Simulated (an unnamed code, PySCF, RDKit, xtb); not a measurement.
# Isomers of C2H10GeOSi, a sample narrowed down

Which of a sample of isomers of C2H10GeOSi is the most stable in the gas at 298.15 K, and what are its properties? The sample is small against all isomers, and the most stable one of this formula need not be in it.

The funnel: GFN2-xTB relaxations, single points with a density functional, relaxations at r2SCAN-D4/def2-SVP, harmonic vibrations (at GFN2-xTB), and a last energy at a higher level. All values are calculated.

**1. Candidates**

Isomers were taken from a list of plausible structures; this is a sample, not all of them. That gives 10 candidates.

```
label                   SMILES     spin
 c050    C[O][GeH2][CH2][SiH3]  singlet
 c146      [SiH3]OC[CH2][GeH3]  singlet
 c163      CO[CH2][GeH2][SiH3]  singlet
 c317      CO[SiH2][CH2][GeH3]  singlet
 c505   CO[C@@H]([SiH3])[GeH3]  singlet
 c518    C[SiH2][O][GeH2][CH3]  singlet
 c629          CCO[SiH2][GeH3]  singlet
 c778        C[O][GeH2][SiH2]C  singlet
 c844      CO[SiH2][GeH2][CH3]  singlet
 c858  C[O][Ge@H]([CH3])[SiH3]  singlet
```

Candidates are built by distance geometry, with a force field where one applies, in up to four conformers (letters a to d).

**2. Search with GFN2-xTB**

All 30 starts are relaxed the same way. One of them, c778c (taken from a list of plausible isomers, embedded by distance geometry and UFF), in full:

Input file start.xyz:

```xyz
15
c778c
C      0.528573    -2.971059    -1.881939
C     -3.961775     0.392172     0.265428
Ge    -1.259010    -1.511179    -0.804092
O     -0.826366    -2.704100    -2.071399
Si    -3.482344    -0.882334    -1.089423
H      0.656659    -3.459052    -0.845079
H      1.186687    -2.176799    -1.973801
H      0.818634    -3.752047    -2.618690
H     -1.054746    -2.103796     0.625080
H     -0.395014    -0.173312    -0.935328
H     -3.657715    -0.319669    -2.419913
H     -4.336311    -2.004432    -0.943919
H     -5.000609     0.675487     0.088075
H     -3.263173     1.296657     0.153306
H     -3.841262    -0.041929     1.231615
```

Started as:

```
$ xtb start.xyz --gfn 2 --opt
```

Standard output (excerpt; [...] marks lines left out):

```text
* xtb version 6.7.1
[...]
          :  # basis functions                  42          :
[...]
          :  # electrons                        32          :
[...]
          :  Hamiltonian                  GFN2-xTB          :
[...]
          :  net charge                          0          :
          :  unpaired electrons                  0          :
[...]
   *** convergence criteria satisfied after 14 iterations ***
[...]
   *** GEOMETRY OPTIMIZATION CONVERGED AFTER 15 ITERATIONS ***
[...]
   *** convergence criteria satisfied after 3 iterations ***
[...]
         ::                     SUMMARY                     ::
         :::::::::::::::::::::::::::::::::::::::::::::::::::::
         :: total energy             -17.111644177733 Eh    ::
         :: gradient norm              0.000825980287 Eh/a0 ::
         :: HOMO-LUMO gap              5.061292798820 eV    ::
         ::.................................................::
         :: SCC energy               -17.267990930432 Eh    ::
         :: -> isotropic ES            0.036695583006 Eh    ::
         :: -> anisotropic ES          0.000679390890 Eh    ::
         :: -> anisotropic XC          0.003777896896 Eh    ::
         :: -> dispersion             -0.008808161463 Eh    ::
         :: repulsion energy           0.156346752700 Eh    ::
         :: add. restraining           0.000000000000 Eh    ::
         :: total charge              -0.000000000000 e     ::
         :::::::::::::::::::::::::::::::::::::::::::::::::::::
[...]
        16        2.0000           -0.3851523             -10.4805 (HOMO)
        17                         -0.1991532              -5.4192 (LUMO)
[...]
          | TOTAL ENERGY              -17.111644177733 Eh   |
          | GRADIENT NORM               0.000825980287 Eh/α |
          | HOMO-LUMO GAP               5.061292798820 eV   |
           -------------------------------------------------
[...]
```

**3. Distinct minima at GFN2-xTB**

30 of the 30 relaxations converged. 30 distinct structures remain, the lowest 22 here:

```
label  start             SMILES after     spin  energy (kcal/mol)
c518d  drawn    C[SiH2][O][GeH2][CH3]  singlet                0.0
c518a  drawn    C[SiH2][O][GeH2][CH3]  singlet                0.2
c518c  drawn    C[SiH2][O][GeH2][CH3]  singlet                0.2
c518b  drawn    C[SiH2][O][GeH2][CH3]  singlet                0.4
c629b  drawn          CCO[SiH2][GeH3]  singlet                8.0
c629a  drawn          CCO[SiH2][GeH3]  singlet                9.2
c146b  drawn      [SiH3]OC[CH2][GeH3]  singlet               13.2
c844c  drawn      CO[SiH2][GeH2][CH3]  singlet               14.0
c844b  drawn      CO[SiH2][GeH2][CH3]  singlet               14.9
c844a  drawn      CO[SiH2][GeH2][CH3]  singlet               15.5
c146a  drawn      [SiH3]OC[CH2][GeH3]  singlet               15.9
c317b  drawn      CO[SiH2][CH2][GeH3]  singlet               22.2
c317d  drawn      CO[SiH2][CH2][GeH3]  singlet               23.3
c317a  drawn      CO[SiH2][CH2][GeH3]  singlet               23.6
c317c  drawn      CO[SiH2][CH2][GeH3]  singlet               24.2
c858b  drawn  C[O][Ge@H]([CH3])[SiH3]  singlet               32.6
c858a  drawn  C[O][Ge@H]([CH3])[SiH3]  singlet               33.0
c858c  drawn  C[O][Ge@H]([CH3])[SiH3]  singlet               33.1
c778c  drawn        C[O][GeH2][SiH2]C  singlet               34.0
c778b  drawn        C[O][GeH2][SiH2]C  singlet               34.6
c778a  drawn        C[O][GeH2][SiH2]C  singlet               35.5
c050a  drawn    C[O][GeH2][CH2][SiH3]  singlet               41.4
```

**4. Single points on the low minima**

A choice of the minima (the low ones first, few conformers of a pattern, up to a cap) and the lowest that fell apart get a single point at r2SCAN-D4/def2-SVP on the tight-binding geometry, and one at HF/STO-3G for comparison. The lowest singlets are also tried as triplets at the same geometry (label ending in t). Within 30 kcal/mol but not screened, among others: c518c, c518b, c844a, c317a, c317c. The first, c518d:

Input file input.yaml:

```yaml
crystal:
  periodic: [false, false, false]
  atoms:
    - symbol: C
      position_ang: [0.941208, 0.247156, 2.249726]
    - symbol: C
      position_ang: [-1.348063, 2.722022, 0.101204]
    - symbol: Ge
      position_ang: [-2.339867, 1.025003, 0.191550]
    - symbol: O
      position_ang: [-1.200603, -0.286453, 0.341818]
    - symbol: Si
      position_ang: [-0.028580, -1.007922, 1.203590]
    - symbol: H
      position_ang: [1.414222, 1.002876, 1.626880]
    - symbol: H
      position_ang: [0.292171, 0.761919, 2.955121]
    - symbol: H
      position_ang: [1.724030, -0.242696, 2.820433]
    - symbol: H
      position_ang: [-0.670430, -1.997830, 2.074909]
    - symbol: H
      position_ang: [0.819466, -1.616207, 0.177524]
    - symbol: H
      position_ang: [-3.074800, 0.651368, -1.068163]
    - symbol: H
      position_ang: [-3.264822, 0.921810, 1.383225]
    - symbol: H
      position_ang: [-2.022445, 3.559837, -0.050573]
    - symbol: H
      position_ang: [-0.639544, 2.695022, -0.723318]
    - symbol: H
      position_ang: [-0.795109, 2.888760, 1.022745]
basis:
  gaussian:
    orbitals: def2-SVP
hamiltonian:
  xc: r2scan
  dispersion: d4
scf:
  lower_state_search: off
```

Started as:

```
$ dft run input.yaml --threads 4 --pin off --max-ram 7830MiB --events-out events.jsonl --progress --plain --runs-dir runs
```

Standard output (excerpt; [...] marks lines left out):

```text
Warning: RAYON_NUM_THREADS=4 ignored (pool sized by the plan → 4); use --threads N
Functional definition: r2SCAN
  name "r2SCAN"
[...]
1586 factors; their error is unknown
[...]
mean field -68665.71040184 eV, -2523.4183139774 hartree, gradient 8.3e-6 eV, S^2 0.000000; 0 other end points of the search recorded, 0 dependent functions left out
reference -68665.71041445 eV, -2523.4183144410 hartree; 38, 38 occupied and 104, 104 virtual orbitals, 1586 factors
Total energy: -68665.79656199 eV, -2523.4214803044 hartree
Checks for a lower state left out: stability, starts, cluster_reference, orbital_swaps, neighbouring_geometries, increment
```

Wall time 2.1 s (4 threads of Arm Neoverse V1, shared host); peak memory 0.2 GiB.

Relative energies in kcal/mol, each column from its lowest structure that stays in one piece:

```
 label                 SMILES     spin  GFN2-xTB  HF/STO-3G  r2SCAN-D4/def2-SVP
 c518a  C[SiH2][O][GeH2][CH3]  singlet       0.2        0.0                 0.0
 c518d  C[SiH2][O][GeH2][CH3]  singlet       0.0        1.1                 0.8
 c844c    CO[SiH2][GeH2][CH3]  singlet      14.0       15.8                30.9
 c317b    CO[SiH2][CH2][GeH3]  singlet      22.2       19.3                31.0
 c844b    CO[SiH2][GeH2][CH3]  singlet      14.9       17.2                31.1
 c317d    CO[SiH2][CH2][GeH3]  singlet      23.3       21.7                31.9
 c629b        CCO[SiH2][GeH3]  singlet       8.0       20.1                32.8
 c629a        CCO[SiH2][GeH3]  singlet       9.2       21.2                33.0
 c146a    [SiH3]OC[CH2][GeH3]  singlet      15.9       29.0                40.8
 c146b    [SiH3]OC[CH2][GeH3]  singlet      13.2       27.8                41.1
c518at  C[SiH2][O][GeH2][CH3]  triplet         –          –               155.4
c844ct    CO[SiH2][GeH2][CH3]  triplet         –          –               164.1
```

Measured from c518a, GFN2-xTB misplaces c146b by 28 kcal/mol against r2SCAN-D4/def2-SVP, so minima dropped on its energies alone could hide the lowest isomer.

**5. Relaxing the best candidates**

3 candidates are relaxed at r2SCAN-D4/def2-SVP (chosen among the lowest in one piece, one conformer a pattern). The first, c518a:

Input file input.yaml:

```yaml
crystal:
  periodic: [false, false, false]
  atoms:
    - {symbol: C, position_ang: [0.826998, -0.737767, -1.381374]}
    - {symbol: C, position_ang: [0.272002, 1.381543, 3.562975]}
    - {symbol: Ge, position_ang: [-1.067237, 1.451575, 2.124684]}
    - {symbol: O, position_ang: [-0.488095, 0.497411, 0.783740]}
    - {symbol: Si, position_ang: [-0.010724, -0.976523, 0.299459]}
    - {symbol: H, position_ang: [1.137713, -1.695856, -1.785758]}
    - {symbol: H, position_ang: [0.155865, -0.276231, -2.099742]}
    - {symbol: H, position_ang: [1.708984, -0.108257, -1.306536]}
    - {symbol: H, position_ang: [0.928557, -1.538363, 1.281516]}
    - {symbol: H, position_ang: [-1.195158, -1.837592, 0.204231]}
    - {symbol: H, position_ang: [-2.410580, 0.874615, 2.506128]}
    - {symbol: H, position_ang: [-1.243067, 2.801723, 1.481338]}
    - {symbol: H, position_ang: [0.396312, 0.357323, 3.907290]}
    - {symbol: H, position_ang: [-0.025532, 1.996069, 4.407785]}
    - {symbol: H, position_ang: [1.232018, 1.738160, 3.197031]}
basis:
  gaussian:
    orbitals: def2-SVP
hamiltonian:
  xc: {name: r2SCAN}
  dispersion: d4
scf:
  lower_state_search: off
relax:
  f_tol: 0.006
```

Started as:

```
$ dft run input.yaml --threads 4 --pin off --max-ram 7830MiB --events-out events.jsonl --progress --plain --runs-dir runs
```

Standard output (excerpt; [...] marks lines left out):

```text
Warning: RAYON_NUM_THREADS=4 ignored (pool sized by the plan → 4); use --threads N
[...]
[... 2 set-up lines as earlier in the session ...]
[...]
1586 factors; their error is unknown
[...]
mean field -68665.74907450 eV, -2523.4197351713 hartree, gradient 6.3e-6 eV, S^2 0.000000; 0 other end points of the search recorded, 0 dependent functions left out
[...]
reference -68665.74908761 eV, -2523.4197356533 hartree; 38, 38 occupied and 104, 104 virtual orbitals, 1586 factors
[...]
Atom 11 at    -1.307477     2.924122     1.686525 Å, force    -0.002841    -0.000908     0.003988 eV/Å
Atom 12 at     0.424188     0.343250     3.880472 Å, force    -0.000494    -0.001528     0.000807 eV/Å
Atom 13 at    -0.201194     1.898833     4.498775 Å, force    -0.000137     0.001715     0.001934 eV/Å
Atom 14 at     1.163828     1.879293     3.343607 Å, force    -0.000418     0.000326    -0.001590 eV/Å
Dipole moment:     0.046305     0.071967     0.191648 e Å
Checks for a lower state left out: stability, starts, cluster_reference, orbital_swaps, neighbouring_geometries, increment
```

It took 33 s on 4 threads of Arm Neoverse V1, shared host; peak memory 0.2 GiB.

Energy change by step (eV): 0.0000, -0.1296, -0.1424, -0.1449, -0.1496, -0.1506, -0.1554, -0.1564, -0.1566, -0.1567, -0.1567, -0.1568, -0.1568, -0.1568.

After the run. Bond lengths: C2–Ge3 1.944 Å, Ge3–O4 1.786 Å, C1–Si5 1.866 Å, O4–Si5 1.661 Å, C1–H6 1.102 Å, C1–H7 1.102 Å, C1–H8 1.102 Å, Si5–H9 1.501 Å, Si5–H10 1.500 Å, Ge3–H11 1.542 Å, Ge3–H12 1.536 Å, C2–H13 1.100 Å, C2–H14 1.101 Å, C2–H15 1.100 Å. Some angles: C2–Ge3–O4 108.4°, Ge3–O4–Si5 135.1°, C1–Si5–O4 108.7°, C2–Ge3–H11 111.7°, C2–Ge3–H12 112.3°, O4–Ge3–H11 108.1°, O4–Ge3–H12 104.9°, Ge3–C2–H13 110.4°, Ge3–C2–H14 110.5°, Ge3–C2–H15 110.0°.

**6. After refinement**

```
label     spin  r2SCAN-D4/def2-SVP (kcal/mol)  r2SCAN-D4/def2-SVP, relaxed (kcal/mol)  time
c518a  singlet                            0.0                                     0.0  33 s
c844c  singlet                           30.9                                    30.0  17 s
c317b  singlet                           31.0                                    30.3  17 s
```

c518a: Bond lengths: C2–Ge3 1.944 Å, Ge3–O4 1.786 Å, C1–Si5 1.866 Å, O4–Si5 1.661 Å, C1–H6 1.102 Å, C1–H7 1.102 Å, C1–H8 1.102 Å, Si5–H9 1.501 Å, Si5–H10 1.500 Å, Ge3–H11 1.542 Å, Ge3–H12 1.536 Å, C2–H13 1.100 Å, C2–H14 1.101 Å, C2–H15 1.100 Å. Some angles: C2–Ge3–O4 108.4°, Ge3–O4–Si5 135.1°, C1–Si5–O4 108.7°, C2–Ge3–H11 111.7°, C2–Ge3–H12 112.3°, O4–Ge3–H11 108.1°, O4–Ge3–H12 104.9°, Ge3–C2–H13 110.4°, Ge3–C2–H14 110.5°, Ge3–C2–H15 110.0°.

c844c: Bond lengths: C2–Ge3 1.962 Å, C1–O4 1.411 Å, Ge3–Si5 2.373 Å, O4–Si5 1.672 Å, C1–H6 1.107 Å, C1–H7 1.107 Å, C1–H8 1.101 Å, Si5–H9 1.503 Å, Si5–H10 1.503 Å, Ge3–H11 1.541 Å, Ge3–H12 1.541 Å, C2–H13 1.100 Å, C2–H14 1.100 Å, C2–H15 1.100 Å. Some angles: C2–Ge3–Si5 110.9°, C1–O4–Si5 122.8°, Ge3–Si5–O4 107.2°, C2–Ge3–H11 109.3°, C2–Ge3–H12 109.3°, Si5–Ge3–H11 109.8°, Si5–Ge3–H12 109.8°, Ge3–C2–H13 110.1°, Ge3–C2–H14 110.6°, Ge3–C2–H15 110.6°.

c317b: Bond lengths: C2–Ge3 1.961 Å, C1–O4 1.409 Å, C2–Si5 1.862 Å, O4–Si5 1.669 Å, C1–H6 1.107 Å, C1–H7 1.107 Å, C1–H8 1.101 Å, Si5–H9 1.500 Å, Si5–H10 1.500 Å, C2–H11 1.104 Å, C2–H12 1.104 Å, Ge3–H13 1.537 Å, Ge3–H14 1.537 Å, Ge3–H15 1.537 Å. Some angles: Ge3–C2–Si5 115.2°, C1–O4–Si5 123.6°, C2–Si5–O4 107.5°, C2–Ge3–H13 110.2°, C2–Ge3–H14 110.2°, C2–Ge3–H15 109.8°, Ge3–C2–H11 108.2°, Ge3–C2–H12 108.2°, Si5–C2–H11 109.0°, Si5–C2–H12 109.0°.

**7. Harmonic analysis of the finalists**

The lowest few in one piece go on as finalists. In this search the thermal terms come from GFN2-xTB at its own nearest minimum. The first, c518a:

Input file start.xyz:

```xyz
15
c518a
C      0.804146    -0.849603    -1.450305
C      0.216668     1.390751     3.616107
Ge    -1.029449     1.479585     2.126894
O     -0.270140     0.703994     0.708428
Si     0.059089    -0.860729     0.260351
H      1.042228    -1.873661    -1.781094
H      0.105813    -0.407534    -2.178506
H      1.733742    -0.258960    -1.468074
H      1.016005    -1.491973     1.229593
H     -1.196557    -1.681663     0.274646
H     -2.342833     0.732125     2.435349
H     -1.307477     2.924122     1.686525
H      0.424188     0.343250     3.880472
H     -0.201194     1.898833     4.498775
H      1.163828     1.879293     3.343607
```

Started as:

```
$ xtb start.xyz --gfn 2 --ohess tight
```

Standard output (excerpt; [...] marks lines left out):

```text
[...]
         ::                     SUMMARY                     ::
         :::::::::::::::::::::::::::::::::::::::::::::::::::::
         :: total energy             -17.165605654992 Eh    ::
         :: gradient norm              0.000263448786 Eh/a0 ::
         :: HOMO-LUMO gap              6.161184345191 eV    ::
         ::.................................................::
         :: SCC energy               -17.336788800619 Eh    ::
         :: -> isotropic ES            0.037202007086 Eh    ::
         :: -> anisotropic ES          0.002709976957 Eh    ::
         :: -> anisotropic XC          0.003618406737 Eh    ::
         :: -> dispersion             -0.008937217523 Eh    ::
         :: repulsion energy           0.171183145627 Eh    ::
         :: add. restraining           0.000000000000 Eh    ::
         :: total charge              -0.000000000000 e     ::
         :::::::::::::::::::::::::::::::::::::::::::::::::::::
[...]
          | TOTAL ENERGY              -17.165605654994 Eh   |
          | TOTAL ENTHALPY            -17.047976258486 Eh   |
          | TOTAL FREE ENERGY         -17.095065914437 Eh   |
          | GRADIENT NORM               0.000263471797 Eh/α |
[...]
```

**8. Zero-point energy and free-energy terms**

As xtb prints them, at 298.15 K, with its own treatment of low modes:

```
label                 SMILES     spin  lowest mode (cm⁻¹)  zero-point (kcal/mol)  G − E (kcal/mol)
c518a  C[SiH2][O][GeH2][CH3]  singlet                  14                   66.9              44.3
c844c    CO[SiH2][GeH2][CH3]  singlet                  12                   67.9              45.5
c317b    CO[SiH2][CH2][GeH3]  singlet                  44                   66.7              44.7
```

**9. Energies at the top level**

Each finalist gets a single point at CCSD(T)/def2-SVP + MP2/def2-TZVPP - MP2/def2-SVP.

c518a, CCSD(T)/def2-SVP:

Input file input.yaml:

```yaml
crystal:
  periodic: [false, false, false]
  atoms:
    - {symbol: C, position_ang: [0.804146, -0.849603, -1.450305]}
    - {symbol: C, position_ang: [0.216668, 1.390751, 3.616107]}
    - {symbol: Ge, position_ang: [-1.029449, 1.479585, 2.126894]}
    - {symbol: O, position_ang: [-0.270140, 0.703994, 0.708428]}
    - {symbol: Si, position_ang: [0.059089, -0.860729, 0.260351]}
    - {symbol: H, position_ang: [1.042228, -1.873661, -1.781094]}
    - {symbol: H, position_ang: [0.105813, -0.407534, -2.178506]}
    - {symbol: H, position_ang: [1.733742, -0.258960, -1.468074]}
    - {symbol: H, position_ang: [1.016005, -1.491973, 1.229593]}
    - {symbol: H, position_ang: [-1.196557, -1.681663, 0.274646]}
    - {symbol: H, position_ang: [-2.342833, 0.732125, 2.435349]}
    - {symbol: H, position_ang: [-1.307477, 2.924122, 1.686525]}
    - {symbol: H, position_ang: [0.424188, 0.343250, 3.880472]}
    - {symbol: H, position_ang: [-0.201194, 1.898833, 4.498775]}
    - {symbol: H, position_ang: [1.163828, 1.879293, 3.343607]}
basis:
  gaussian:
    orbitals: def2-SVP
correlation:
  method: ccsd_t
  frozen_orbitals: {O: 1, C: 1, Ge: 9, Si: 5, H: 0}
```

Started as:

```
$ dft run input.yaml --threads 4 --pin off --max-ram 7830MiB --events-out events.jsonl --progress --plain --runs-dir runs
```

Standard output (excerpt; [...] marks lines left out):

```text
Warning: RAYON_NUM_THREADS=4 ignored (pool sized by the plan → 4); use --threads N
Functional definition: HF
  name "HF"
[...]
1421 factors; integrals over basis functions are off by at most 1.2e-3 eV
[...]
mean field -68581.64430569 eV, -2520.3289419260 hartree, gradient 5.0e-6 eV, S^2 0.000000; 0 other end points of the search recorded, 0 dependent functions left out
17 core orbitals not correlated: weight in the atoms' cores, before any rotation towards them, 1.000 or more for the frozen orbitals, at most 0.000 for the correlated occupied ones
reference -68581.64430569 eV, -2520.3289419260 hartree; 21, 21 occupied and 104, 104 virtual orbitals, 1421 factors
second order -22.01901697 eV of doubles, -0.00000000 eV of singles
cycle   1  -22.75987220 eV  change   -7.4e-1 eV  update   1.1e-1
[...]
cycle   8  -23.56972742 eV  change   -1.2e-5 eV  update   4.3e-5
perturbative correction -0.62166550 eV, -0.0228457857 hartree
Total energy: -68605.83569861 eV, -2521.2179592182 hartree
```

Wall time 26 s (4 threads of Arm Neoverse V1, shared host); peak memory 1.1 GiB.

**10. c518a at MP2/def2-TZVPP**

Input file input.yaml:

```yaml
crystal:
  periodic: [false, false, false]
  atoms:
    - symbol: C
      position_ang: [0.804146, -0.849603, -1.450305]
    - symbol: C
      position_ang: [0.216668, 1.390751, 3.616107]
    - symbol: Ge
      position_ang: [-1.029449, 1.479585, 2.126894]
    - symbol: O
      position_ang: [-0.270140, 0.703994, 0.708428]
    - symbol: Si
      position_ang: [0.059089, -0.860729, 0.260351]
    - symbol: H
      position_ang: [1.042228, -1.873661, -1.781094]
    - symbol: H
      position_ang: [0.105813, -0.407534, -2.178506]
    - symbol: H
      position_ang: [1.733742, -0.258960, -1.468074]
    - symbol: H
      position_ang: [1.016005, -1.491973, 1.229593]
    - symbol: H
      position_ang: [-1.196557, -1.681663, 0.274646]
    - symbol: H
      position_ang: [-2.342833, 0.732125, 2.435349]
    - symbol: H
      position_ang: [-1.307477, 2.924122, 1.686525]
    - symbol: H
      position_ang: [0.424188, 0.343250, 3.880472]
    - symbol: H
      position_ang: [-0.201194, 1.898833, 4.498775]
    - symbol: H
      position_ang: [1.163828, 1.879293, 3.343607]
basis:
  gaussian:
    orbitals: def2-TZVPP
correlation:
  method: mp2
  frozen_orbitals: {O: 1, C: 1, Ge: 9, Si: 5, H: 0}
```

Started as:

```
$ dft run input.yaml --threads 4 --pin off --max-ram 7830MiB --events-out events.jsonl --progress --plain --runs-dir runs
```

Standard output (excerpt; [...] marks lines left out):

```text
Warning: RAYON_NUM_THREADS=4 ignored (pool sized by the plan → 4); use --threads N
[... 2 set-up lines as earlier in the session ...]
[...]
1883 factors; integrals over basis functions are off by at most 1.2e-3 eV
[...]
mean field -68596.80779412 eV, -2520.8861898475 hartree, gradient 2.1e-6 eV, S^2 0.000000; 0 other end points of the search recorded, 0 dependent functions left out
17 core orbitals not correlated: weight in the atoms' cores, before any rotation towards them, 1.000 or more for the frozen orbitals, at most 0.000 for the correlated occupied ones
reference -68596.80779412 eV, -2520.8861898475 hartree; 21, 21 occupied and 285, 285 virtual orbitals, 1883 factors
second order -26.70333643 eV of doubles, -0.00000000 eV of singles
Total energy: -68623.51113055 eV, -2521.8675193611 hartree
```

Run time: 8.1 s. Hardware: 4 threads of Arm Neoverse V1, shared host; peak memory 0.99 GiB.

(Part 1 of 2 ends here.)
